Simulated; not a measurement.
# SnCS2: the cost of one run

Method: DFT PBEsol, scalar-relativistic, plane waves, PAW.

## Step 1: The starting structure

It takes space group R-3m (No. 166, trigonal). Conventional cell: a = 4.193 Å, b = 4.193 Å, c = 20.560 Å, α = 90.00°, β = 90.00°, γ = 120.00°. Sn (site symmetry -3m) has 6 S at 2.93 Å as nearest neighbours. Around Pb (site symmetry -3m) lie 6 S at 3.00 Å. S (site symmetry 3m) has 3 Sn at 2.93 Å and 3 Pb at 3.00 Å as nearest neighbours.

As a file:

```cif
data_structure
_symmetry_space_group_name_H-M 'R-3m:H'
_symmetry_Int_Tables_number 166
_cell_length_a 4.1929
_cell_length_b 4.1929
_cell_length_c 20.5600
_cell_angle_alpha 90.000
_cell_angle_beta 90.000
_cell_angle_gamma 120.000
_cell_volume 313.02
loop_
_atom_site_label
_atom_site_type_symbol
_atom_site_symmetry_multiplicity
_atom_site_Wyckoff_symbol
_atom_site_fract_x
_atom_site_fract_y
_atom_site_fract_z
_atom_site_occupancy
Sn1 Sn 3 b 0.66667 0.33333 0.83333 1
Pb1 Pb 3 a 0.00000 0.00000 0.00000 1
S1 S 6 c 0.33333 0.66667 0.91387 1
```

The structure comes from the Materials Project (structure only).

## Step 2: Substitution of an element, cell strained: Pb → C, first probe

Against the listed cell: C takes all sites of Pb, and lengths are scaled by 0.915 as a first guess of the size; strain xx, yy, zz, yz, xz, xy = +3.4, +3.4, -5.6, +0.0, +0.0, +0.0 %; atoms moved by 0.15 Å root mean square, at most 0.21 Å.

Input file input.yaml:

```yaml
crystal:
  lattice:
    - [1.9844021987, 1.1456951437, 5.9226110163]
    - [-1.9844021987, 1.1456951437, 5.9226110163]
    - [0.0, -2.2913902872, 5.9226110163]
  atoms:
    - { symbol: Sn, position: [0.5, 0.5, 0.5] }
    - { symbol: C, position: [0.0, 0.0, 0.0] }
    - { symbol: S, position: [0.2575257258, 0.2575257258, 0.2575257258] }
    - { symbol: S, position: [0.7424742742, 0.7424742742, 0.7424742742] }
basis:
  ecutwfc: 420
kpoints:
  mp_grid: { grid: [6, 6, 6] }
hamiltonian:
  xc: pbesol
scf:
  occupations: { method: gaussian, width: 0.1 }
output:
  forces: true
  stress: true
  eigenvalues: true
```

What time and memory should one allow on 1 thread of an x86-64 CPU, shared host?

About 1.5 s, with a peak of 0.41 GiB.
